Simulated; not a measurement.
# Ru2N3: structure types compared, part 2 of 4

Which of 2 starting structures gives the lowest energy for Ru2N3? Each is relaxed alike.

DFT PBE, scalar-relativistic, plane waves, PAW. The steps go on from the part before.

### 3 Coarse relaxation (candidate A)

input.yaml

```yaml
crystal:
  lattice:
    - [3.2450738341, 0.0, 0.0]
    - [-1.622536917, 2.8103163775, 0.0]
    - [0.0, 0.0, 5.0488077673]
  atoms:
    - { symbol: Ru, position: [0.3333333333, 0.6666666667, 0.245] }
    - { symbol: Ru, position: [0.6666666667, 0.3333333333, 0.755] }
    - { symbol: "N", position: [0.0, 0.0, 0.0] }
    - { symbol: "N", position: [0.3333333333, 0.6666666667, 0.645] }
    - { symbol: "N", position: [0.6666666667, 0.3333333333, 0.355] }
basis:
  ecutwfc: 420
kpoints:
  mp_grid: { grid: [6, 6, 4] }
hamiltonian:
  xc: pbe
scf:
  occupations: { method: gaussian, width: 0.1 }
  lower_state_search: "off"
output:
  forces: true
  stress: true
  eigenvalues: true
relax:
  adjacent_minimum: "off"
  f_tol: 0.04
  max_steps: 70
  cell: { stress_tol: 0.4 }
```

Run with:

```sh
dft run input.yaml --threads 1 --pin off --max-ram 2560MiB --backend cpu --events-out ev --progress --plain --runs-dir out
```

Log:

```text
Warning: RAYON_NUM_THREADS=1 ignored (pool sized by the plan → 1); use --threads N
Engine: dft, x86_64-unknown-linux-gnu
Pseudopotentials: kind: paw
Pseudopotential: Ru, paw, valence charge 16, recommended cutoff 420 eV (normal), Ru.paw
Pseudopotential: N, paw, valence charge 5, recommended cutoff 420 eV (normal), N.paw
Functional definition: PBE
  parameter kappa = 0.804
  parameter beta = 0.06672455060314922
  exchange = pbe_x(kappa = kappa, mu = beta*pi^2/3)
  correlation = pbe_c(beta = beta)
Crystal: 5 atoms, lattice volume = 46.044 Å³
Basis set: ecut = 420 eV, 905 PW (Γ), exchange–correlation on 48×48×72 points (8 copies of the dense FFT grid, shifted against one another)
Bands: 29, of which v1, the nominal top of the filled ones, is band 24 counted from 1 (23 counted from 0)
Symmetry: 12 space group operations
Space group: P-3m1 (ITA 164), of the structure as read, at distance tolerance 3.6e-5 Å
k-points: 24 of 144
Non-local potential: Ru, projectors of the file, l = 0: 3, l = 1: 2, l = 2: 2, l = 3: 1
Non-local potential: N, projectors of the file, l = 0: 2, l = 1: 2, l = 2: 1
PAW form: soft (Blöchl's): semilocal exchange-correlation on the pseudo side does not see the compensation charge
PAW one-centre angular grid: Ru, 590 points (default); XC on 64 Gauss nodes
PAW one-centre angular grid: N, 110 points (default); XC on 64 Gauss nodes
Initial density: superposition of atomic densities (neutral atoms: chi_scale 0, normalization atom), corrected by the library's trained network
Initial wavefunctions: pseudopotential atomic-orbital guess
Functional: x = pbe(κ = 0.804, μ = 0.2195149727645171), c = pbe(β = 0.06672455060314922)
SCF iter   1: F=—  HF=-12904.630645 eV  |F-HF|=—  |Δ(HF+E_count)|=         —  Δρ=1.74e-2  dr2=1.14e-1  ethr=1.77e-3  ⟨swp⟩=5.5  Hψ=2768  notcnv=0
preconditioner: auto → Kerker (q_TF=auto, 2.738 Å⁻¹)  [metal: Δε(μ)=0.063 eV  Ē_g=8.610 eV  σ=0.100 eV  W_gap=0.33  n_scr=22 (ndim 8)  ℏωp=30.5 eV  f_vac=0.007  D(μ)=5.01/eV (n_scr^D=66)]
SCF iter   2: F=—  HF=-12904.618488 eV  |F-HF|=—  |Δ(HF+E_count)|=   1.22e-2  Δρ=7.87e-3  dr2=2.10e-2  ethr=2.43e-4  ⟨swp⟩=1.0  Hψ=888  notcnv=0
SCF iter   3: F=—  HF=-12904.616872 eV  |F-HF|=—  |Δ(HF+E_count)|=   1.62e-3  Δρ=1.38e-3  dr2=4.25e-4  ethr=4.47e-5  ⟨swp⟩=2.0  Hψ=878  notcnv=0
SCF iter   4: F=—  HF=-12904.616993 eV  |F-HF|=—  |Δ(HF+E_count)|=   1.21e-4  Δρ=2.44e-4  dr2=3.11e-5  ethr=9.04e-7  ⟨swp⟩=2.1  Hψ=1105  notcnv=0
SCF iter   5: F=—  HF=-12904.617017 eV  |F-HF|=—  |Δ(HF+E_count)|=   2.32e-5  Δρ=8.69e-5  dr2=7.13e-6  ethr=6.62e-8  ⟨swp⟩=2.3  Hψ=990  notcnv=0  defer=4
SCF iter   6: F=—  HF=-12904.617018 eV  |F-HF|=—  |Δ(HF+E_count)|=   1.46e-6  Δρ=3.80e-5  dr2=9.99e-7  ethr=1.52e-8  ⟨swp⟩=2.0  Hψ=976  notcnv=0  defer=4
SCF iter   7: F=—  HF=-12904.617018 eV  |F-HF|=—  |Δ(HF+E_count)|=   1.13e-7  Δρ=1.47e-5  dr2=1.35e-7  ethr=2.13e-9  ⟨swp⟩=2.4  Hψ=1008  notcnv=0  defer=4
SCF iter   8: F=-12904.617018 eV  HF=-12904.617018 eV  |F-HF|=2.44e-10  |Δ(HF+E_count)|=   1.21e-8  Δρ=2.87e-6  dr2=2.63e-9  ethr=2.13e-10  ⟨swp⟩=7.6  Hψ=2626  notcnv=0
SCF 1 converged in 8 iterations: F = -12904.617018 eV  dr2 = 2.63e-9
relax step   1: F+E_penalty+E_count = -12904.61701825 eV  Δ(F+E_penalty+E_count) = +0.000e0 eV  max|allowed force component| = 1.351e0 eV/Å  Δτ_max = 0.0000 Å  P = +21.338 GPa  Ω = 46.044 Å³  (8 SCF iters, dr2 threshold 1.00e-7 eV, accepted)
Crystal: 5 atoms, lattice volume = 48.653 Å³
Basis set: ecut = 420 eV, 989 PW (Γ), exchange–correlation on 48×48×72 points (8 copies of the dense FFT grid, shifted against one another)
Initial density: handed on by an earlier stage of this run
Initial wavefunctions: those handed on with the density
iter 1 solved again at ethr=5.95e-4 eV; its pass at ethr=3.10e-3 eV (dr2=2.80e-1 eV) is discarded
SCF iter   1: F=—  HF=-12904.974978 eV  |F-HF|=—  |Δ(HF+E_count)|=         —  Δρ=2.55e-2  dr2=2.86e-1  ethr=5.95e-4  ⟨swp⟩=1.0  Hψ=3545  notcnv=0
preconditioner: auto → Kerker (q_TF=auto, 2.713 Å⁻¹)  [metal: Δε(μ)=0.054 eV  Ē_g=8.175 eV  σ=0.100 eV  W_gap=0.29  n_scr=22 (ndim 8)  ℏωp=29.6 eV  f_vac=0.007  D(μ)=5.00/eV (n_scr^D=66)]
SCF iter   2: F=—  HF=-12904.942597 eV  |F-HF|=—  |Δ(HF+E_count)|=   3.24e-2  Δρ=1.26e-2  dr2=7.25e-2  ethr=5.95e-4  ⟨swp⟩=1.2  Hψ=716  notcnv=0
SCF iter   3: F=—  HF=-12904.931084 eV  |F-HF|=—  |Δ(HF+E_count)|=   1.15e-2  Δρ=1.58e-3  dr2=1.12e-3  ethr=1.54e-4  ⟨swp⟩=2.0  Hψ=923  notcnv=0
SCF iter   4: F=—  HF=-12904.931015 eV  |F-HF|=—  |Δ(HF+E_count)|=   6.83e-5  Δρ=4.01e-4  dr2=6.74e-5  ethr=2.39e-6  ⟨swp⟩=2.3  Hψ=1237  notcnv=0
SCF iter   5: F=—  HF=-12904.930944 eV  |F-HF|=—  |Δ(HF+E_count)|=   7.08e-5  Δρ=1.04e-4  dr2=4.76e-6  ethr=1.43e-7  ⟨swp⟩=2.3  Hψ=1045  notcnv=0
SCF iter   6: F=-12904.930948 eV  HF=-12904.930947 eV  |F-HF|=2.27e-7  |Δ(HF+E_count)|=   2.88e-6  Δρ=2.80e-5  dr2=4.40e-7  ethr=1.06e-9  ⟨swp⟩=5.5  Hψ=2973  notcnv=0
SCF 2 converged in 6 iterations: F = -12904.930948 eV  dr2 = 4.40e-7
relax step   2: F+E_penalty+E_count = -12904.93094759 eV  Δ(F+E_penalty+E_count) = -3.139e-1 eV  max|allowed force component| = 2.505e-1 eV/Å  Δτ_max = 0.0727 Å  P = +1.767 GPa  Ω = 48.653 Å³  energy of the carried Pulay correction = -1.010e-2 eV  (6 SCF iters, dr2 threshold 5.00e-7 eV, accepted)
Crystal: 5 atoms, lattice volume = 48.847 Å³
iter 1 solved again at ethr=1.16e-5 eV; its pass at ethr=3.10e-3 eV (dr2=5.46e-3 eV) is discarded
SCF iter   1: F=—  HF=-12904.935908 eV  |F-HF|=—  |Δ(HF+E_count)|=         —  Δρ=4.21e-3  dr2=5.48e-3  ethr=1.16e-5  ⟨swp⟩=2.0  Hψ=3404  notcnv=0
preconditioner: auto → Kerker (q_TF=auto, 2.711 Å⁻¹)  [metal: Δε(μ)=0.067 eV  Ē_g=8.162 eV  σ=0.100 eV  W_gap=0.36  n_scr=22 (ndim 8)  ℏωp=29.6 eV  f_vac=0.005  D(μ)=5.02/eV (n_scr^D=66)]
SCF iter   2: F=—  HF=-12904.935354 eV  |F-HF|=—  |Δ(HF+E_count)|=   5.54e-4  Δρ=2.07e-3  dr2=1.35e-3  ethr=1.16e-5  ⟨swp⟩=1.0  Hψ=697  notcnv=0
SCF iter   3: F=—  HF=-12904.935151 eV  |F-HF|=—  |Δ(HF+E_count)|=   2.03e-4  Δρ=2.40e-4  dr2=3.17e-5  ethr=2.87e-6  ⟨swp⟩=1.3  Hψ=718  notcnv=0
SCF iter   4: F=—  HF=-12904.935088 eV  |F-HF|=—  |Δ(HF+E_count)|=   6.28e-5  Δρ=7.27e-5  dr2=3.46e-6  ethr=6.75e-8  ⟨swp⟩=2.1  Hψ=902  notcnv=0
SCF iter   5: F=—  HF=-12904.935088 eV  |F-HF|=—  |Δ(HF+E_count)|=   2.46e-7  Δρ=3.33e-5  dr2=6.21e-7  ethr=7.37e-9  ⟨swp⟩=2.0  Hψ=968  notcnv=0
SCF iter   6: F=-12904.935088 eV  HF=-12904.935088 eV  |F-HF|=2.71e-8  |Δ(HF+E_count)|=   7.26e-8  Δρ=9.15e-6  dr2=4.70e-8  ethr=1.06e-9  ⟨swp⟩=4.1  Hψ=2178  notcnv=0
SCF 3 converged in 6 iterations: F = -12904.935088 eV  dr2 = 4.70e-8
relax step   3: F+E_penalty+E_count = -12904.93508751 eV  Δ(F+E_penalty+E_count) = -4.140e-3 eV  max|allowed force component| = 6.275e-2 eV/Å  Δτ_max = 0.0112 Å  P = +0.118 GPa  Ω = 48.847 Å³  energy of the carried Pulay correction = -1.083e-2 eV  (6 SCF iters, dr2 threshold 5.00e-7 eV, accepted)
Crystal: 5 atoms, lattice volume = 48.837 Å³
iter 1 solved again at ethr=4.84e-7 eV; its pass at ethr=3.10e-3 eV (dr2=2.27e-4 eV) is discarded
SCF iter   1: F=—  HF=-12904.935581 eV  |F-HF|=—  |Δ(HF+E_count)|=         —  Δρ=1.16e-3  dr2=2.21e-4  ethr=4.84e-7  ⟨swp⟩=2.1  Hψ=3320  notcnv=0
preconditioner: auto → Kerker (q_TF=auto, 2.711 Å⁻¹)  [metal: Δε(μ)=0.061 eV  Ē_g=8.160 eV  σ=0.100 eV  W_gap=0.33  n_scr=22 (ndim 8)  ℏωp=29.6 eV  f_vac=0.005  D(μ)=5.07/eV (n_scr^D=66)]
SCF iter   2: F=—  HF=-12904.935523 eV  |F-HF|=—  |Δ(HF+E_count)|=   5.81e-5  Δρ=5.84e-4  dr2=4.88e-5  ethr=4.70e-7  ⟨swp⟩=1.0  Hψ=696  notcnv=0
SCF iter   3: F=—  HF=-12904.935524 eV  |F-HF|=—  |Δ(HF+E_count)|=   9.91e-7  Δρ=6.66e-5  dr2=1.47e-6  ethr=1.04e-7  ⟨swp⟩=1.0  Hψ=697  notcnv=0
iter 4 did not close the SCF: its close was put off for the readings that it lacked (scf_convergence_deferred on its scf_iter line)
SCF iter   4: F=-12904.935524 eV  HF=-12904.935524 eV  |F-HF|=5.26e-8  |Δ(HF+E_count)|=   1.30e-7  Δρ=1.52e-5  dr2=1.24e-7  ethr=3.13e-9  ⟨swp⟩=2.1  Hψ=917  notcnv=0
iter 5 did not close the SCF: its close was put off for the readings that it lacked (scf_convergence_deferred on its scf_iter line)
SCF iter   5: F=-12904.935524 eV  HF=-12904.935524 eV  |F-HF|=5.15e-9  |Δ(HF+E_count)|=   1.84e-8  Δρ=4.36e-6  dr2=1.30e-8  ethr=2.63e-10  ⟨swp⟩=2.1  Hψ=1003  notcnv=0
SCF iter   6: F=-12904.935524 eV  HF=-12904.935524 eV  |F-HF|=2.07e-10  |Δ(HF+E_count)|=  4.73e-10  Δρ=1.19e-6  dr2=9.65e-10  ethr=2.76e-11  ⟨swp⟩=1.8  Hψ=1993  notcnv=0
SCF 4 converged in 6 iterations: F = -12904.935524 eV  dr2 = 9.65e-10
relax step   4: F+E_penalty+E_count = -12904.93552383 eV  Δ(F+E_penalty+E_count) = -4.363e-4 eV  max|allowed force component| = 3.275e-2 eV/Å  Δτ_max = 0.0027 Å  P = +0.001 GPa  Ω = 48.837 Å³  energy of the carried Pulay correction = -1.079e-2 eV  (6 SCF iters, dr2 threshold 2.46e-7 eV, accepted)
Initial wavefunctions: pseudopotential atomic-orbital guess (no wavefunctions were taken with the density)
iter 1 solved again at ethr=1.46e-7 eV; its pass at ethr=3.10e-3 eV (dr2=6.86e-5 eV) is discarded
SCF iter   1: F=—  HF=-12904.952002 eV  |F-HF|=—  |Δ(HF+E_count)|=         —  Δρ=6.58e-4  dr2=3.44e-5  ethr=1.46e-7  ⟨swp⟩=3.0  Hψ=4558  notcnv=0
preconditioner: auto → Kerker (q_TF=auto, 2.711 Å⁻¹)  [metal: Δε(μ)=0.060 eV  Ē_g=8.159 eV  σ=0.100 eV  W_gap=0.33  n_scr=22 (ndim 8)  ℏωp=29.6 eV  f_vac=0.005  D(μ)=5.09/eV (n_scr^D=66)]
SCF iter   2: F=—  HF=-12904.952105 eV  |F-HF|=—  |Δ(HF+E_count)|=   1.03e-4  Δρ=3.36e-4  dr2=6.96e-6  ethr=7.31e-8  ⟨swp⟩=2.0  Hψ=1070  notcnv=0
SCF iter   3: F=—  HF=-12904.952161 eV  |F-HF|=—  |Δ(HF+E_count)|=   5.63e-5  Δρ=3.56e-5  dr2=1.65e-7  ethr=1.48e-8  ⟨swp⟩=2.0  Hψ=1069  notcnv=0
SCF iter   4: F=—  HF=-12904.952165 eV  |F-HF|=—  |Δ(HF+E_count)|=   3.72e-6  Δρ=2.61e-6  dr2=1.30e-9  ethr=3.52e-10  ⟨swp⟩=2.0  Hψ=1001  notcnv=0
iter 5 did not close the SCF: its close was put off for the readings that it lacked (scf_convergence_deferred on its scf_iter line)
SCF iter   5: F=-12904.952165 eV  HF=-12904.952165 eV  |F-HF|=1.46e-11  |Δ(HF+E_count)|=  5.09e-10  Δρ=6.78e-7  dr2=2.06e-10  ethr=2.78e-12  ⟨swp⟩=2.6  Hψ=1273  notcnv=0
SCF iter   6: F=-12904.952165 eV  HF=-12904.952165 eV  |F-HF|=1.82e-12  |Δ(HF+E_count)|=  2.36e-11  Δρ=1.97e-7  dr2=3.19e-11  ethr=1.00e-12  ⟨swp⟩=2.0  Hψ=2033  notcnv=0
SCF 5 converged in 6 iterations: F = -12904.952165 eV  dr2 = 3.19e-11
relax step   5: F+E_penalty+E_count = -12904.95216504 eV  Δ(F+E_penalty+E_count) = -1.664e-2 eV  max|allowed force component| = 2.991e-2 eV/Å  Δτ_max = 0.0000 Å  P = +0.439 GPa  Ω = 48.837 Å³  stress off target by 7.46e-1 GPa  SCF on the basis re-selected at this cell (its energy is not comparable with the rows above)  (6 SCF iters)
basis re-selected at this cell: Δ(F+E_penalty+E_count) = -1.664e-2 eV, ΔP = +0.438 GPa vs the last step (what re-selecting the basis moved, of the pressure what is left beyond the Pulay correction that the steps carried, after the strain that the cell walked since its last selection, with what the two solves' SCF thresholds leave and, on support functions, any second-order correction that the steps lacked; it is no measure of the basis error at this ecutwfc). This SCF's stress stands 7.46e-1 GPa from its target on what of the cell is left free (relax.cell.stress_tol is 4.00e-1 GPa) and its largest allowed force component is 2.99e-2 eV/Å (relax.f_tol is 4.00e-2 eV/Å): not within both, so this SCF does not close the relaxation
Crystal: 5 atoms, lattice volume = 48.957 Å³
iter 1 solved again at ethr=1.37e-6 eV; its pass at ethr=3.10e-3 eV (dr2=6.45e-4 eV) is discarded
SCF iter   1: F=—  HF=-12904.952058 eV  |F-HF|=—  |Δ(HF+E_count)|=         —  Δρ=1.16e-3  dr2=5.99e-4  ethr=1.37e-6  ⟨swp⟩=2.0  Hψ=3377  notcnv=0
preconditioner: auto → Kerker (q_TF=auto, 2.710 Å⁻¹)  [metal: Δε(μ)=0.064 eV  Ē_g=8.138 eV  σ=0.100 eV  W_gap=0.35  n_scr=22 (ndim 8)  ℏωp=29.5 eV  f_vac=0.005  D(μ)=5.15/eV (n_scr^D=66)]
SCF iter   2: F=—  HF=-12904.951992 eV  |F-HF|=—  |Δ(HF+E_count)|=   6.62e-5  Δρ=5.16e-4  dr2=1.20e-4  ethr=1.28e-6  ⟨swp⟩=1.2  Hψ=700  notcnv=0
SCF iter   3: F=—  HF=-12904.951921 eV  |F-HF|=—  |Δ(HF+E_count)|=   7.10e-5  Δρ=9.33e-5  dr2=4.76e-6  ethr=2.55e-7  ⟨swp⟩=1.2  Hψ=700  notcnv=0
iter 4 did not close the SCF: its close was put off for the readings that it lacked (scf_convergence_deferred on its scf_iter line)
SCF iter   4: F=-12904.951920 eV  HF=-12904.951920 eV  |F-HF|=9.25e-9  |Δ(HF+E_count)|=   6.60e-7  Δρ=2.23e-5  dr2=1.74e-7  ethr=1.01e-8  ⟨swp⟩=1.8  Hψ=747  notcnv=0
iter 5 did not close the SCF: its close was put off for the readings that it lacked (scf_convergence_deferred on its scf_iter line)
SCF iter   5: F=-12904.951920 eV  HF=-12904.951920 eV  |F-HF|=7.87e-9  |Δ(HF+E_count)|=   2.57e-8  Δρ=5.53e-6  dr2=1.58e-8  ethr=3.70e-10  ⟨swp⟩=2.0  Hψ=982  notcnv=0
SCF iter   6: F=-12904.951920 eV  HF=-12904.951920 eV  |F-HF|=1.20e-9  |Δ(HF+E_count)|=   9.50e-9  Δρ=1.68e-6  dr2=1.25e-9  ethr=3.35e-11  ⟨swp⟩=1.8  Hψ=2195  notcnv=0
SCF 6 converged in 6 iterations: F = -12904.951920 eV  dr2 = 1.25e-9
relax step   6: F+E_penalty+E_count = -12904.95191994 eV  Δ(F+E_penalty+E_count) = +2.451e-4 eV  max|allowed force component| = 4.919e-3 eV/Å  Δτ_max = 0.0009 Å  P = -0.247 GPa  Ω = 48.957 Å³  energy of the carried Pulay correction = -4.374e-4 eV  (6 SCF iters, dr2 threshold 5.00e-7 eV, accepted)
iter 1 solved again at ethr=1.13e-7 eV; its pass at ethr=3.10e-3 eV (dr2=5.31e-5 eV) is discarded
SCF iter   1: F=—  HF=-12904.952421 eV  |F-HF|=—  |Δ(HF+E_count)|=         —  Δρ=2.01e-5  dr2=3.01e-8  ethr=1.13e-7  ⟨swp⟩=3.0  Hψ=4583  notcnv=0
preconditioner: auto → Kerker (q_TF=auto, 2.710 Å⁻¹)  [metal: Δε(μ)=0.063 eV  Ē_g=8.140 eV  σ=0.100 eV  W_gap=0.34  n_scr=22 (ndim 8)  ℏωp=29.5 eV  f_vac=0.005  D(μ)=5.16/eV (n_scr^D=66)]
SCF iter   2: F=—  HF=-12904.952366 eV  |F-HF|=—  |Δ(HF+E_count)|=   5.51e-5  Δρ=1.08e-5  dr2=9.95e-9  ethr=6.41e-11  ⟨swp⟩=2.9  Hψ=1422  notcnv=0
iter 3 did not close the SCF: its close was put off for the readings that it lacked (scf_convergence_deferred on its scf_iter line)
SCF iter   3: F=-12904.952366 eV  HF=-12904.952366 eV  |F-HF|=5.64e-11  |Δ(HF+E_count)|=   2.06e-8  Δρ=1.71e-6  dr2=8.56e-10  ethr=2.12e-11  ⟨swp⟩=2.0  Hψ=1069  notcnv=0
iter 4 did not close the SCF: its close was put off for the readings that it lacked (scf_convergence_deferred on its scf_iter line)
SCF iter   4: F=-12904.952366 eV  HF=-12904.952366 eV  |F-HF|=6.00e-11  |Δ(HF+E_count)|=  2.62e-10  Δρ=7.26e-7  dr2=1.95e-10  ethr=1.82e-12  ⟨swp⟩=1.2  Hψ=701  notcnv=0
iter 5 did not close the SCF: its close was put off for the readings that it lacked (scf_convergence_deferred on its scf_iter line)
SCF iter   5: F=-12904.952366 eV  HF=-12904.952366 eV  |F-HF|=7.28e-12  |Δ(HF+E_count)|=  1.07e-10  Δρ=1.69e-7  dr2=2.40e-11  ethr=1.00e-12  ⟨swp⟩=1.6  Hψ=721  notcnv=0
SCF iter   6: F=-12904.952366 eV  HF=-12904.952366 eV  |F-HF|=3.64e-12  |Δ(HF+E_count)|=  1.09e-11  Δρ=6.78e-8  dr2=2.94e-12  ethr=1.00e-12  ⟨swp⟩=2.0  Hψ=1777  notcnv=0
SCF 7 converged in 6 iterations: F = -12904.952366 eV  dr2 = 2.94e-12
relax step   7: F+E_penalty+E_count = -12904.95236630 eV  Δ(F+E_penalty+E_count) = -4.464e-4 eV  max|allowed force component| = 4.905e-3 eV/Å  Δτ_max = 0.0000 Å  P = -0.244 GPa  Ω = 48.957 Å³  stress off target by 2.94e-1 GPa  SCF on the basis re-selected at this cell (its energy is not comparable with the rows above)  (6 SCF iters)
basis re-selected at this cell: Δ(F+E_penalty+E_count) = -4.464e-4 eV, ΔP = +0.003 GPa vs the last step (what re-selecting the basis moved, of the pressure what is left beyond the Pulay correction that the steps carried, after the strain that the cell walked since its last selection, with what the two solves' SCF thresholds leave and, on support functions, any second-order correction that the steps lacked; it is no measure of the basis error at this ecutwfc). This SCF's stress stands 2.94e-1 GPa from its target on what of the cell is left free (relax.cell.stress_tol is 4.00e-1 GPa) and its largest allowed force component is 4.90e-3 eV/Å (relax.f_tol is 4.00e-2 eV/Å): within both
SCF converged after 6 iterations
Free energy (F): -12904.952366 eV
Harris-Foulkes:  -12904.952366 eV  (|F-HF|=3.64e-12)
Internal energy: -12904.926579 eV  (E = F + TS)
E sigma→0 (E₀):  -12904.939473 eV
Entropy (-TS):   -0.025787 eV (-5.157 meV/atom)
Fermi energy:    17.210762 eV
--- Per-component energies (eV) ---
  E_band       = -193.768390
  E_kinetic    = 1410.708572
  E_local      = -3439.706763  (includes V_loc(G=0)·N_el)
  E_nonlocal   = 825.863836
  E_hartree    = 1104.935978
  E_xc         = -557.220156
  E_vxc        = -702.240034  (∫ρ·V_xc dr)
  E_paw        = -7301.620851  (= ΣΔE_a)
  E_vpaw       = -498.265984  (= ΣTr[D̂ρ^β])
  E_aug_tail   = -0.000009  (compensation charges beyond the density's cutoff)
  E_ewald      = -4947.887188
  E_smearing   = -0.025787  (= −TS)
  E_closure    = -0.000000  (closes the sum)
  Σ components = -12904.952366   (vs F -12904.952366, Δ=0.00e0)
--- Forces (eV/Å), atoms counted from 1 ---
  atom   1  Ru     0.00000000    -0.00000000     0.00419553
  atom   2  Ru    -0.00000000     0.00000000    -0.00419553
  atom   3  N      0.00000000    -0.00000000     0.00000000
  atom   4  N     -0.00000000     0.00000000    -0.00490487
  atom   5  N      0.00000000    -0.00000000     0.00490487
  max |Σ_I F_I| component: 4.63e-17 eV/Å
--- Stress (GPa, compression-positive) ---
       -0.294226      -0.000000      -0.000000
       -0.000000      -0.294226       0.000000
       -0.000000       0.000000      -0.143650
  P = ⅓ Tr σ = -0.2440 GPa (-2.440 kbar)
--- Band table (eV; the first three rows and the last of 24) ---
  k-point 0: bands = ["-56.2994", "-56.2838", "-26.4646", "-26.2831", "-26.2236", "-26.2236", "-26.1984", "-26.1984", "-0.2314", "2.5855", "3.2751", "10.3497", "10.4051", "10.4051", "10.8000", "10.8000", "12.9269", "14.8062", "14.8062", "14.9177", "14.9177", "15.9563", "17.3649", "17.3649", "17.8376", "18.2730", "20.4487", "20.4487", "21.9852"]
  k-point 1: bands = ["-56.2971", "-56.2861", "-26.4385", "-26.3099", "-26.2200", "-26.2200", "-26.2021", "-26.2021", "-0.0401", "1.9759", "3.7809", "9.6876", "10.0554", "10.0554", "11.2297", "11.2297", "13.8428", "14.6792", "14.6792", "15.3997", "15.4257", "15.4257", "16.5882", "16.5882", "17.5219", "19.2971", "20.7576", "20.7576", "22.0978"]
  k-point 2: bands = ["-56.2922", "-56.2911", "-26.3806", "-26.3685", "-26.2120", "-26.2120", "-26.2100", "-26.2100", "0.2355", "1.4757", "4.1055", "9.1901", "9.8740", "9.8740", "11.4787", "11.4787", "14.5981", "15.2019", "15.2019", "15.2204", "15.4852", "15.4852", "15.7340", "15.7340", "16.9561", "20.3640", "20.8559", "20.8559", "22.3192"]
  k-point 23: bands = ["-56.2798", "-56.2798", "-26.3918", "-26.3918", "-26.3036", "-26.2978", "-26.2814", "-26.2814", "1.9741", "1.9741", "3.2079", "9.7405", "9.9734", "9.9734", "12.2352", "13.0697", "13.0697", "13.7066", "13.7066", "13.7141", "15.4231", "16.7054", "17.0581", "17.0581", "18.9032", "18.9308", "18.9308", "19.8960", "19.8960"]
--- Relaxed structure (5 steps of the walk, 5 accepted, 2 SCFs on fresh bases) ---
  F+E_penalty+E_count = -12904.95236630 eV   max|allowed force component| = 4.905e-3 eV/Å   (the final SCF, on the basis selected at the relaxed cell)
  cell:  # Å, volume = 48.9568 Å³
    - [3.2583531315581267, -2.8985576024424986e-11, 1.4102422615931355e-17]
    - [-1.6291765657539607, 2.8218165864444096, -7.051211307965668e-18]
    - [2.19410788416285e-17, -1.9517622422272066e-28, 5.3245888409959905]
  atoms:
    - { symbol: Ru, position: [0.3333333333333333, 0.6666666666666665, 0.24401204443837635] }
    - { symbol: Ru, position: [0.6666666666666665, 0.33333333333333326, 0.7559879555616235] }
    - { symbol: N, position: [2.178407501164695e-34, 2.2499133871486357e-34, 1.7179535802612883e-20] }
    - { symbol: N, position: [0.3333333333333333, 0.6666666666666665, 0.6288473221361498] }
    - { symbol: N, position: [0.6666666666666665, 0.33333333333333326, 0.37115267786385003] }
```

It took 14 s on 1 thread of Intel Xeon Platinum 8375C at 2.90GHz (Ice Lake), shared host; peak memory 0.39 GiB.

The steps of the relaxation:

```
step  E - E(step 1) (eV/cell)  largest force component (eV/Å)  pressure (GPa)  volume (Å³)
   1                   0.0000                          1.3512           21.34        46.04
   2                  -0.3139                          0.2505            1.77        48.65
   3                  -0.3181                          0.0628            0.12        48.85
   4                  -0.3185                          0.0328            0.00        48.84
   5                  -0.3351                          0.0299            0.44        48.84
   6                  -0.3349                          0.0049           -0.25        48.96
   7                  -0.3353                          0.0049           -0.24        48.96
```

Step 1 is the start. Steps 5, 7 each repeat the geometry before them on a plane-wave basis chosen anew, so the energy can jump there without any move.

|  | before | after | change |
| --- | --- | --- | --- |
| a (Å) | 3.245 | 3.258 | +0.4 % |
| b (Å) | 3.245 | 3.258 | +0.4 % |
| c (Å) | 5.049 | 5.325 | +5.5 % |
| volume (Å³/atom) | 9.21 | 9.79 | +6.3 % |
| shortest distance (Å) | 1.954 | 1.999 | +2.3 % |
| space group (0.01 Å) | P-3m1 | P-3m1 | same |

The run keeps the 12 symmetry operations of the start, so it could not have lowered the symmetry.

[end of part 2 of 4]
